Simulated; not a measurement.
# ZrBr2: the cost of one run

Method: DFT PBE, scalar-relativistic, plane waves, PAW.

1 further run of the same task is left out (it didn't finish).

### 1 The starting structure

The structure is tetragonal, space group P4/mmm (No. 123). Conventional cell: a = 3.967 Å, b = 3.967 Å, c = 5.610 Å, α = 90.00°, β = 90.00°, γ = 90.00°. Zr (site symmetry 4/mmm) is surrounded by 6 Br at 2.80 to 2.81 Å. Br (site symmetry 4/mmm) has 2 Zr at 2.81 Å as nearest neighbours. Br (site symmetry 4/mmm) is surrounded by 4 Zr at 2.80 Å.

Coordinates:

```cif
data_structure
_symmetry_space_group_name_H-M 'P4/mmm'
_symmetry_Int_Tables_number 123
_cell_length_a 3.9669
_cell_length_b 3.9669
_cell_length_c 5.6100
_cell_angle_alpha 90.000
_cell_angle_beta 90.000
_cell_angle_gamma 90.000
_cell_volume 88.28
loop_
_atom_site_label
_atom_site_type_symbol
_atom_site_symmetry_multiplicity
_atom_site_Wyckoff_symbol
_atom_site_fract_x
_atom_site_fract_y
_atom_site_fract_z
_atom_site_occupancy
Zr1 Zr 1 a 0.00000 0.00000 0.00000 1
Br1 Br 1 b 0.00000 0.00000 0.50000 1
Br2 Br 1 c 0.50000 0.50000 0.00000 1
```

Recipe of the guess: ordered vacancies on the cation sites of rock salt (P4/mmm, No. 123). Its size is a rough estimate.

### 2 Probe: one point on a coarse mesh

The input, input.yaml:

```yaml
crystal:
  lattice:
    - [3.96686904, 0.0, 0.0]
    - [0.0, 3.96686904, 0.0]
    - [0.0, 0.0, 5.61]
  atoms:
    - { symbol: Zr, position: [0.0, 0.0, 0.0] }
    - { symbol: Br, position: [0.0, 0.0, 0.5] }
    - { symbol: Br, position: [0.5, 0.5, 0.0] }
basis:
  ecutwfc: 420
kpoints:
  mp_grid: { grid: [4, 4, 4] }
hamiltonian:
  xc: pbe
scf:
  occupations: { method: gaussian, width: 0.1 }
  lower_state_search: "off"
output:
  forces: true
  stress: true
  eigenvalues: true
```

Command:

```
$ dft run input.yaml --threads 1 --pin off --max-ram 2048MiB --backend cpu --events-out ev --progress --plain --runs-dir out
```

Q: Estimate wall time and peak memory on 1 thread of Arm Neoverse V1, shared host.

About 2.7 s, with a peak of 0.33 GiB.
